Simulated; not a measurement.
# Si: one candidate structure, part 2 of 2

Aim: relax Si from this start, black phosphorus type (Cmce, No. 64), and see where it ends.

DFT PBEsol, scalar-relativistic, plane waves, PAW. The steps go on from the part before.

**4. The relaxation**

input.yaml

```yaml
crystal:
  lattice:
    - [0.0, 1.8867336469, 4.8773583004]
    - [1.6459178024, 0.0, 4.8773583004]
    - [1.6459178024, 1.8867336469, 0.0]
  atoms:
    - { symbol: Si, position: [0.8698711113, 0.8698711113, 0.1301288887] }
    - { symbol: Si, position: [0.1301288887, 0.1301288887, 0.8698711113] }
basis:
  ecutwfc: 420
kpoints:
  mp_grid: { grid: [22, 22, 22] }
hamiltonian:
  xc: pbesol
scf:
  occupations: { method: gaussian, width: 0.1 }
output:
  forces: true
  stress: true
  eigenvalues: true
relax:
  adjacent_minimum: "off"
  f_tol: 0.01
  max_steps: 80
  cell: { stress_tol: 0.05 }
```

The log of the run:

```text
Warning: RAYON_NUM_THREADS=1 ignored (pool sized by the plan → 1); use --threads N
basis.fft_grid_basis auto: the FFT boxes are laid along the combinations [[1, -1, 0], [0, 1, 0], [0, 0, 1]] of the cell's own vectors, 2.504, 5.148 and 2.504 Å long. The dense box has 18×36×18 points. Along the cell's own vectors, as sized, it would have 36×36×18, 2.00 times as many. basis.fft_grid_basis: typed keeps the cell's own vectors: state it where this run's energies or levels are differenced outside the engine with another run's, or held beside a run that keeps those vectors.
Engine: dft, x86_64-unknown-linux-gnu
Pseudopotentials: kind: paw
Pseudopotential: Si, paw, valence charge 4, recommended cutoff 420 eV (normal), Si.paw
Functional definition: PBEsol
  exchange = pbesol_x
  correlation = pbesol_c
Crystal: 2 atoms, lattice volume = 30.292 Å³
Basis set: ecut = 420 eV, 599 PW (Γ), FFT grids on a1−a2, a2, a3, exchange–correlation on 36×72×36 points (8 copies of the dense FFT grid, shifted against one another)
Bands: 8, of which v1, the nominal top of the filled ones, is band 4 counted from 1 (3 counted from 0)
Symmetry: 8 space group operations
Space group: Fmmm (ITA 69), of the structure as read, at distance tolerance 3.1e-5 Å
k-points: 1530 of 10648
Non-local potential: Si, projectors of the file, l = 0: 2, l = 1: 2, l = 2: 2
PAW form: soft (Blöchl's): semilocal exchange-correlation on the pseudo side does not see the compensation charge
PAW frozen core: Si, regenerated for the run's functional, and the local potential with it (the file was generated under x = pbe(κ = 0.804, μ = 0.2195149727645171), c = pbe(β = 0.06672455060314922))
PAW one-centre angular grid: Si, 110 points (default); XC on 64 Gauss nodes
Initial density: superposition of atomic densities (neutral atoms: chi_scale 0, normalization atom), corrected by the library's trained network
Initial wavefunctions: pseudopotential atomic-orbital guess
Functional: x = pbesol(κ = 0.804, μ = 0.12345679012345678), c = pbesol(β = 0.046)
SCF iter   1: F=—  HF=-1242.226040 eV  |F-HF|=—  |Δ(HF+E_count)|=         —  Δρ=2.03e-3  dr2=1.08e-3  ethr=1.77e-3  ⟨swp⟩=5.1  Hψ=96794  notcnv=0
preconditioner: auto → none  [metal: Δε(μ)=0.004 eV  Ē_g=10.117 eV  σ=0.100 eV  W_gap=0.02  n_scr=2 (ndim 8)  ℏωp=19.1 eV  f_vac=0.000  D(μ)=0.92/eV (n_scr^D=2)  sad-step TF]
SCF iter   2: F=—  HF=-1242.226018 eV  |F-HF|=—  |Δ(HF+E_count)|=   2.17e-5  Δρ=1.21e-3  dr2=4.14e-4  ethr=1.35e-5  ⟨swp⟩=1.7  Hψ=25860  notcnv=0
SCF iter   3: F=—  HF=-1242.225995 eV  |F-HF|=—  |Δ(HF+E_count)|=   2.24e-5  Δρ=7.47e-5  dr2=1.68e-6  ethr=5.18e-6  ⟨swp⟩=2.2  Hψ=16658  notcnv=0
SCF iter   4: F=—  HF=-1242.226008 eV  |F-HF|=—  |Δ(HF+E_count)|=   1.22e-5  Δρ=2.10e-5  dr2=4.80e-7  ethr=2.10e-8  ⟨swp⟩=2.2  Hψ=17133  notcnv=0
SCF iter   5: F=—  HF=-1242.226007 eV  |F-HF|=—  |Δ(HF+E_count)|=   7.88e-8  Δρ=1.14e-5  dr2=1.44e-7  ethr=6.00e-9  ⟨swp⟩=2.0  Hψ=15296  notcnv=0
SCF iter   6: F=-1242.226007 eV  HF=-1242.226007 eV  |F-HF|=3.38e-8  |Δ(HF+E_count)|=   2.56e-8  Δρ=6.21e-6  dr2=4.08e-8  ethr=1.25e-9  ⟨swp⟩=4.8  Hψ=41735  notcnv=0
SCF 1 converged in 6 iterations: F = -1242.226007 eV  dr2 = 4.08e-8
relax step   1: F+E_penalty+E_count = -1242.22600743 eV  Δ(F+E_penalty+E_count) = +0.000e0 eV  max|allowed force component| = 5.366e-3 eV/Å  Δτ_max = 0.0000 Å  P = +0.160 GPa  Ω = 30.292 Å³  (6 SCF iters, dr2 threshold 1.00e-7 eV, accepted)
Crystal: 2 atoms, lattice volume = 30.226 Å³
Initial density: handed on by an earlier stage of this run
Initial wavefunctions: those handed on with the density
iter 1 solved again at ethr=6.19e-6 eV; its pass at ethr=3.10e-3 eV (dr2=4.95e-4 eV) is discarded
SCF iter   1: F=—  HF=-1242.232350 eV  |F-HF|=—  |Δ(HF+E_count)|=         —  Δρ=1.42e-3  dr2=5.33e-4  ethr=6.19e-6  ⟨swp⟩=2.2  Hψ=107483  notcnv=0
preconditioner: auto → none  [metal: Δε(μ)=0.002 eV  Ē_g=10.126 eV  σ=0.100 eV  W_gap=0.01  n_scr=2 (ndim 8)  ℏωp=19.1 eV  f_vac=0.000  D(μ)=0.84/eV (n_scr^D=2)]
SCF iter   2: F=—  HF=-1242.232242 eV  |F-HF|=—  |Δ(HF+E_count)|=   1.08e-4  Δρ=6.44e-4  dr2=1.05e-4  ethr=6.19e-6  ⟨swp⟩=1.5  Hψ=14054  notcnv=0
SCF iter   3: F=—  HF=-1242.232257 eV  |F-HF|=—  |Δ(HF+E_count)|=   1.52e-5  Δρ=2.66e-4  dr2=7.31e-5  ethr=1.32e-6  ⟨swp⟩=2.0  Hψ=15563  notcnv=0
SCF iter   4: F=—  HF=-1242.232239 eV  |F-HF|=—  |Δ(HF+E_count)|=   1.83e-5  Δρ=6.25e-5  dr2=8.09e-7  ethr=9.14e-7  ⟨swp⟩=1.9  Hψ=15068  notcnv=0
iter 5 did not close the SCF: its close was put off for the readings that it lacked (scf_convergence_deferred on its scf_iter line)
SCF iter   5: F=-1242.232239 eV  HF=-1242.232239 eV  |F-HF|=6.03e-10  |Δ(HF+E_count)|=   4.98e-8  Δρ=3.32e-6  dr2=2.47e-9  ethr=1.01e-8  ⟨swp⟩=1.8  Hψ=14556  notcnv=0
SCF iter   6: F=-1242.232239 eV  HF=-1242.232239 eV  |F-HF|=9.55e-12  |Δ(HF+E_count)|=  2.21e-10  Δρ=5.92e-7  dr2=6.54e-11  ethr=3.09e-11  ⟨swp⟩=1.3  Hψ=37010  notcnv=0
SCF 2 converged in 6 iterations: F = -1242.232239 eV  dr2 = 6.54e-11
relax step   2: F+E_penalty+E_count = -1242.23223853 eV  Δ(F+E_penalty+E_count) = -6.231e-3 eV  max|allowed force component| = 1.468e-2 eV/Å  Δτ_max = 0.0081 Å  P = +0.191 GPa  Ω = 30.226 Å³  energy of the carried Pulay correction = +1.139e-6 eV  (6 SCF iters, dr2 threshold 2.00e-7 eV, accepted)
Crystal: 2 atoms, lattice volume = 30.264 Å³
Basis set: ecut = 420 eV, 607 PW (Γ), FFT grids on a1−a2, a2, a3, exchange–correlation on 36×72×36 points (8 copies of the dense FFT grid, shifted against one another)
iter 1 solved again at ethr=3.88e-6 eV; its pass at ethr=3.10e-3 eV (dr2=3.10e-4 eV) is discarded
SCF iter   1: F=—  HF=-1242.233074 eV  |F-HF|=—  |Δ(HF+E_count)|=         —  Δρ=9.79e-4  dr2=3.45e-4  ethr=3.88e-6  ⟨swp⟩=2.4  Hψ=106345  notcnv=0
preconditioner: auto → none  [metal: Δε(μ)=0.001 eV  Ē_g=10.114 eV  σ=0.100 eV  W_gap=0.01  n_scr=2 (ndim 8)  ℏωp=19.1 eV  f_vac=0.000  D(μ)=0.88/eV (n_scr^D=2)]
SCF iter   2: F=—  HF=-1242.232976 eV  |F-HF|=—  |Δ(HF+E_count)|=   9.79e-5  Δρ=3.69e-4  dr2=6.17e-5  ethr=3.88e-6  ⟨swp⟩=2.1  Hψ=15523  notcnv=0
SCF iter   3: F=—  HF=-1242.232979 eV  |F-HF|=—  |Δ(HF+E_count)|=   3.41e-6  Δρ=1.69e-4  dr2=1.97e-5  ethr=7.71e-7  ⟨swp⟩=2.0  Hψ=15632  notcnv=0
SCF iter   4: F=—  HF=-1242.232974 eV  |F-HF|=—  |Δ(HF+E_count)|=   5.00e-6  Δρ=3.62e-5  dr2=2.30e-7  ethr=2.46e-7  ⟨swp⟩=2.1  Hψ=15349  notcnv=0
iter 5 did not close the SCF: its close was put off for the readings that it lacked (scf_convergence_deferred on its scf_iter line)
SCF iter   5: F=-1242.232974 eV  HF=-1242.232974 eV  |F-HF|=5.62e-11  |Δ(HF+E_count)|=  1.77e-10  Δρ=1.32e-6  dr2=3.48e-10  ethr=2.87e-9  ⟨swp⟩=1.5  Hψ=13473  notcnv=0
SCF iter   6: F=-1242.232974 eV  HF=-1242.232974 eV  |F-HF|=3.87e-12  |Δ(HF+E_count)|=  1.52e-10  Δρ=3.26e-7  dr2=2.09e-11  ethr=4.35e-12  ⟨swp⟩=1.0  Hψ=36431  notcnv=0
SCF 3 converged in 6 iterations: F = -1242.232974 eV  dr2 = 2.09e-11
relax step   3: F+E_penalty+E_count = -1242.23297409 eV  Δ(F+E_penalty+E_count) = -7.356e-4 eV  max|allowed force component| = 1.061e-2 eV/Å  Δτ_max = 0.0012 Å  P = -0.024 GPa  Ω = 30.264 Å³  energy of the carried Pulay correction = -1.105e-5 eV  (6 SCF iters, dr2 threshold 2.00e-7 eV, accepted)
Crystal: 2 atoms, lattice volume = 30.267 Å³
iter 1 solved again at ethr=1.06e-7 eV; its pass at ethr=3.10e-3 eV (dr2=8.46e-6 eV) is discarded
SCF iter   1: F=—  HF=-1242.233073 eV  |F-HF|=—  |Δ(HF+E_count)|=         —  Δρ=1.84e-4  dr2=8.86e-6  ethr=1.06e-7  ⟨swp⟩=2.3  Hψ=102550  notcnv=0
preconditioner: auto → none  [metal: Δε(μ)=0.008 eV  Ē_g=10.114 eV  σ=0.100 eV  W_gap=0.05  n_scr=2 (ndim 8)  ℏωp=19.1 eV  f_vac=0.000  D(μ)=0.86/eV (n_scr^D=2)]
SCF iter   2: F=—  HF=-1242.233086 eV  |F-HF|=—  |Δ(HF+E_count)|=   1.38e-5  Δρ=8.96e-5  dr2=2.32e-6  ethr=1.06e-7  ⟨swp⟩=1.9  Hψ=15272  notcnv=0
SCF iter   3: F=—  HF=-1242.233086 eV  |F-HF|=—  |Δ(HF+E_count)|=   2.05e-7  Δρ=4.20e-5  dr2=8.19e-7  ethr=2.90e-8  ⟨swp⟩=2.0  Hψ=15458  notcnv=0
iter 4 did not close the SCF: its close was put off for the readings that it lacked (scf_convergence_deferred on its scf_iter line)
SCF iter   4: F=-1242.233086 eV  HF=-1242.233086 eV  |F-HF|=1.28e-9  |Δ(HF+E_count)|=   1.63e-7  Δρ=5.09e-6  dr2=5.62e-9  ethr=1.02e-8  ⟨swp⟩=1.9  Hψ=15365  notcnv=0
iter 5 did not close the SCF: its close was put off for the readings that it lacked (scf_convergence_deferred on its scf_iter line)
SCF iter   5: F=-1242.233086 eV  HF=-1242.233086 eV  |F-HF|=2.27e-13  |Δ(HF+E_count)|=   1.06e-9  Δρ=3.99e-7  dr2=2.60e-11  ethr=7.02e-11  ⟨swp⟩=2.2  Hψ=16704  notcnv=0
SCF iter   6: F=-1242.233086 eV  HF=-1242.233086 eV  |F-HF|=0.00e0  |Δ(HF+E_count)|=  4.32e-12  Δρ=5.05e-8  dr2=5.40e-13  ethr=1.00e-12  ⟨swp⟩=1.0  Hψ=31600  notcnv=0
SCF 4 converged in 6 iterations: F = -1242.233086 eV  dr2 = 5.40e-13
relax step   4: F+E_penalty+E_count = -1242.23308600 eV  Δ(F+E_penalty+E_count) = -1.119e-4 eV  max|allowed force component| = 2.650e-3 eV/Å  Δτ_max = 0.0016 Å  P = -0.029 GPa  Ω = 30.267 Å³  energy of the carried Pulay correction = -9.993e-6 eV  (6 SCF iters, dr2 threshold 1.86e-7 eV, accepted)
Crystal: 2 atoms, lattice volume = 30.260 Å³
iter 1 solved again at ethr=3.87e-8 eV; its pass at ethr=3.10e-3 eV (dr2=3.10e-6 eV) is discarded
SCF iter   1: F=—  HF=-1242.233083 eV  |F-HF|=—  |Δ(HF+E_count)|=         —  Δρ=6.39e-5  dr2=3.18e-6  ethr=3.87e-8  ⟨swp⟩=1.9  Hψ=99372  notcnv=0
preconditioner: auto → none  [metal: Δε(μ)=0.002 eV  Ē_g=10.115 eV  σ=0.100 eV  W_gap=0.01  n_scr=2 (ndim 8)  ℏωp=19.1 eV  f_vac=0.000  D(μ)=0.86/eV (n_scr^D=2)]
SCF iter   2: F=—  HF=-1242.233097 eV  |F-HF|=—  |Δ(HF+E_count)|=   1.46e-5  Δρ=3.59e-5  dr2=1.22e-6  ethr=3.87e-8  ⟨swp⟩=2.0  Hψ=15669  notcnv=0
SCF iter   3: F=—  HF=-1242.233097 eV  |F-HF|=—  |Δ(HF+E_count)|=   3.06e-7  Δρ=1.72e-5  dr2=5.27e-8  ethr=1.53e-8  ⟨swp⟩=2.0  Hψ=15240  notcnv=0
iter 4 did not close the SCF: its close was put off for the readings that it lacked (scf_convergence_deferred on its scf_iter line)
SCF iter   4: F=-1242.233097 eV  HF=-1242.233097 eV  |F-HF|=1.86e-11  |Δ(HF+E_count)|=   2.67e-9  Δρ=1.25e-6  dr2=2.82e-10  ethr=6.58e-10  ⟨swp⟩=1.1  Hψ=12523  notcnv=0
iter 5 did not close the SCF: its close was put off for the readings that it lacked (scf_convergence_deferred on its scf_iter line)
SCF iter   5: F=-1242.233097 eV  HF=-1242.233097 eV  |F-HF|=4.55e-13  |Δ(HF+E_count)|=  8.19e-12  Δρ=8.43e-8  dr2=1.04e-12  ethr=3.53e-12  ⟨swp⟩=2.3  Hψ=18086  notcnv=0
SCF iter   6: F=-1242.233097 eV  HF=-1242.233097 eV  |F-HF|=4.55e-13  |Δ(HF+E_count)|=  6.82e-13  Δρ=2.23e-8  dr2=6.29e-14  ethr=1.00e-12  ⟨swp⟩=1.0  Hψ=30673  notcnv=0
SCF 5 converged in 6 iterations: F = -1242.233097 eV  dr2 = 6.29e-14
relax step   5: F+E_penalty+E_count = -1242.23309681 eV  Δ(F+E_penalty+E_count) = -1.081e-5 eV  max|allowed force component| = 2.092e-3 eV/Å  Δτ_max = 0.0004 Å  P = -0.016 GPa  Ω = 30.260 Å³  energy of the carried Pulay correction = -8.382e-6 eV  (6 SCF iters, dr2 threshold 1.16e-8 eV, accepted)
Initial wavefunctions: pseudopotential atomic-orbital guess (no wavefunctions were taken with the density)
iter 1 solved again at ethr=8.39e-9 eV; its pass at ethr=3.10e-3 eV (dr2=6.71e-7 eV) is discarded
SCF iter   1: F=—  HF=-1242.233121 eV  |F-HF|=—  |Δ(HF+E_count)|=         —  Δρ=1.83e-5  dr2=7.55e-9  ethr=8.39e-9  ⟨swp⟩=3.1  Hψ=135479  notcnv=0
SCF iter   2: F=—  HF=-1242.233136 eV  |F-HF|=—  |Δ(HF+E_count)|=   1.51e-5  Δρ=9.20e-6  dr2=1.92e-9  ethr=9.44e-11  ⟨swp⟩=2.0  Hψ=18366  notcnv=0
SCF iter   3: F=—  HF=-1242.233136 eV  |F-HF|=—  |Δ(HF+E_count)|=   1.25e-8  Δρ=6.80e-7  dr2=3.83e-10  ethr=2.40e-11  ⟨swp⟩=2.2  Hψ=18343  notcnv=0
iter 4 did not close the SCF: its close was put off for the readings that it lacked (scf_convergence_deferred on its scf_iter line)
SCF iter   4: F=-1242.233136 eV  HF=-1242.233136 eV  |F-HF|=6.59e-12  |Δ(HF+E_count)|=  8.53e-11  Δρ=1.71e-7  dr2=1.16e-11  ethr=4.79e-12  ⟨swp⟩=2.0  Hψ=15376  notcnv=0
iter 5 did not close the SCF: its close was put off for the readings that it lacked (scf_convergence_deferred on its scf_iter line)
SCF iter   5: F=-1242.233136 eV  HF=-1242.233136 eV  |F-HF|=2.27e-13  |Δ(HF+E_count)|=  9.09e-13  Δρ=8.53e-8  dr2=1.00e-12  ethr=1.00e-12  ⟨swp⟩=1.0  Hψ=12243  notcnv=0
iter 6 did not close the SCF: its close was put off for the readings that it lacked (scf_convergence_deferred on its scf_iter line)
SCF iter   6: F=-1242.233136 eV  HF=-1242.233136 eV  |F-HF|=2.27e-13  |Δ(HF+E_count)|=  4.55e-13  Δρ=1.21e-8  dr2=2.72e-14  ethr=1.00e-12  ⟨swp⟩=1.0  Hψ=12240  notcnv=0
iter 7 did not close the SCF: its close was put off for the readings that it lacked (scf_convergence_deferred on its scf_iter line)
SCF iter   7: F=-1242.233136 eV  HF=-1242.233136 eV  |F-HF|=6.82e-13  |Δ(HF+E_count)|=  2.27e-13  Δρ=4.61e-9  dr2=2.47e-15  ethr=1.00e-12  ⟨swp⟩=1.0  Hψ=12240  notcnv=0
SCF iter   8: F=-1242.233136 eV  HF=-1242.233136 eV  |F-HF|=2.27e-13  |Δ(HF+E_count)|=  4.55e-13  Δρ=1.88e-9  dr2=5.44e-16  ethr=1.00e-12  ⟨swp⟩=2.0  Hψ=34226  notcnv=0
SCF 6 converged in 8 iterations: F = -1242.233136 eV  dr2 = 5.44e-16
relax step   6: F+E_penalty+E_count = -1242.23313617 eV  Δ(F+E_penalty+E_count) = -3.936e-5 eV  max|allowed force component| = 2.049e-3 eV/Å  Δτ_max = 0.0000 Å  P = -0.015 GPa  Ω = 30.260 Å³  stress off target by 4.10e-2 GPa  SCF on the basis re-selected at this cell (its energy is not comparable with the rows above)  (8 SCF iters)
basis re-selected at this cell: Δ(F+E_penalty+E_count) = -3.936e-5 eV, ΔP = +0.002 GPa vs the last step (what re-selecting the basis moved, of the pressure what is left beyond the Pulay correction that the steps carried, after the strain that the cell walked since its last selection, with what the two solves' SCF thresholds leave and, on support functions, any second-order correction that the steps lacked; it is no measure of the basis error at this ecutwfc). This SCF's stress stands 4.10e-2 GPa from its target on what of the cell is left free (relax.cell.stress_tol is 5.00e-2 GPa) and its largest allowed force component is 2.05e-3 eV/Å (relax.f_tol is 1.00e-2 eV/Å): within both
SCF converged after 8 iterations
Free energy (F): -1242.233136 eV
Harris-Foulkes:  -1242.233136 eV  (|F-HF|=2.27e-13)
Internal energy: -1242.228855 eV  (E = F + TS)
E sigma→0 (E₀):  -1242.230995 eV
Entropy (-TS):   -0.004281 eV (-2.141 meV/atom)
Fermi energy:    9.799418 eV
--- Per-component energies (eV) ---
  E_band       = 34.348901
  E_kinetic    = 82.029882
  E_local      = -4.239412  (includes V_loc(G=0)·N_el)
  E_nonlocal   = 51.277877
  E_hartree    = 2.516319
  E_xc         = -111.036500
  E_vxc        = -95.760503  (∫ρ·V_xc dr)
  E_paw        = -996.872372  (= ΣΔE_a)
  E_vpaw       = -3.991595  (= ΣTr[D̂ρ^β])
  E_aug_tail   = 0.000014  (compensation charges beyond the density's cutoff)
  E_ewald      = -265.967784
  E_core_change = 0.063121  (= ΣΔE_core)
  E_smearing   = -0.004281  (= −TS)
  E_closure    = 0.000000  (closes the sum)
  Σ components = -1242.233136   (vs F -1242.233136, Δ=0.00e0)
--- Forces (eV/Å), atoms counted from 1 ---
  atom   1  Si     0.00000000    -0.00000000    -0.00204943
  atom   2  Si     0.00000000     0.00000000     0.00204943
  max |Σ_I F_I| component: 5.55e-17 eV/Å
--- Stress (GPa, compression-positive) ---
       -0.013463      -0.000000       0.000000
       -0.000000       0.009820      -0.000000
        0.000000      -0.000000      -0.040976
  P = ⅓ Tr σ = -0.0149 GPa (-0.149 kbar)
--- Band table (eV; the first three rows and the last of 1530) ---
  k-point 0: bands = ["-4.1434", "1.3491", "2.9313", "17.7201", "17.8649", "18.4404", "18.5422", "18.5620"]
  k-point 1: bands = ["-4.0927", "1.3523", "3.0251", "16.4825", "17.2253", "18.0107", "18.3159", "18.7973"]
  k-point 2: bands = ["-3.9408", "1.3750", "3.2931", "14.8808", "15.7352", "17.9698", "18.1603", "18.9462"]
  k-point 1529: bands = ["-2.9473", "-2.1719", "9.5318", "9.6651", "16.7957", "16.9219", "17.5665", "20.2406"]
--- Relaxed structure (5 steps of the walk, 5 accepted, 1 SCFs on fresh bases) ---
  F+E_penalty+E_count = -1242.23313617 eV   max|allowed force component| = 2.049e-3 eV/Å   (the final SCF, on the basis selected at the relaxed cell)
  cell:  # Å, volume = 30.2595 Å³
    - [0.0, 1.877668768768867, 4.8009264024473035]
    - [1.6783701849491064, 0.0, 4.8009264024473035]
    - [1.6783701849491064, 1.877668768768867, 0.0]
  atoms:
    - { symbol: Si, position: [0.8690426083913021, 0.8690426083913021, 0.1309573916086979] }
    - { symbol: Si, position: [0.130957391608698, 0.1309573916086981, 0.869042608391302] }
```

Run time: 2.9 min. Hardware: 1 thread of an x86-64 CPU, shared host; peak memory 0.79 GiB.

Step by step:

| step | E - E(step 1) (eV/cell) | largest force component (eV/Å) | pressure (GPa) | volume (Å³) |
| --- | --- | --- | --- | --- |
| 1 | 0.0000 | 0.0054 | 0.16 | 30.29 |
| 2 | -0.0062 | 0.0147 | 0.19 | 30.23 |
| 3 | -0.0070 | 0.0106 | -0.02 | 30.26 |
| 4 | -0.0071 | 0.0027 | -0.03 | 30.27 |
| 5 | -0.0071 | 0.0021 | -0.02 | 30.26 |
| 6 | -0.0071 | 0.0020 | -0.01 | 30.26 |

Step 1 is the start. Step 6 repeats the geometry before it on a plane-wave basis chosen anew for that cell, so its energy need not be comparable with the rows above.

Lengths and angles in the start's conventional setting:

|  | before | after | change |
| --- | --- | --- | --- |
| a (Å) | 3.292 | 3.357 | +2.0 % |
| b (Å) | 3.773 | 3.755 | -0.5 % |
| c (Å) | 9.755 | 9.602 | -1.6 % |
| volume (Å³/atom) | 15.15 | 15.13 | -0.1 % |
| shortest distance (Å) | 2.504 | 2.515 | +0.4 % |
| space group (0.01 Å) | Fmmm | Fmmm | same |

The run keeps the 8 symmetry operations of the start, so it could not have lowered the symmetry.

**5. Results**

This closing draws on all 2 parts. Changes of volume or cell count from the first structure of part 1.

```
           quantity                                                                      value
cell (conventional)  a = 3.357 Å, b = 3.755 Å, c = 9.602 Å, α = 90.00°, β = 90.00°, γ = 90.00°
        space group                                                              Fmmm (No. 69)
             volume                                                              15.13 Å³/atom
    gap on the mesh                                                               none (metal)
```

The structure ended in another space group than at the start: Cmce to Fmmm.
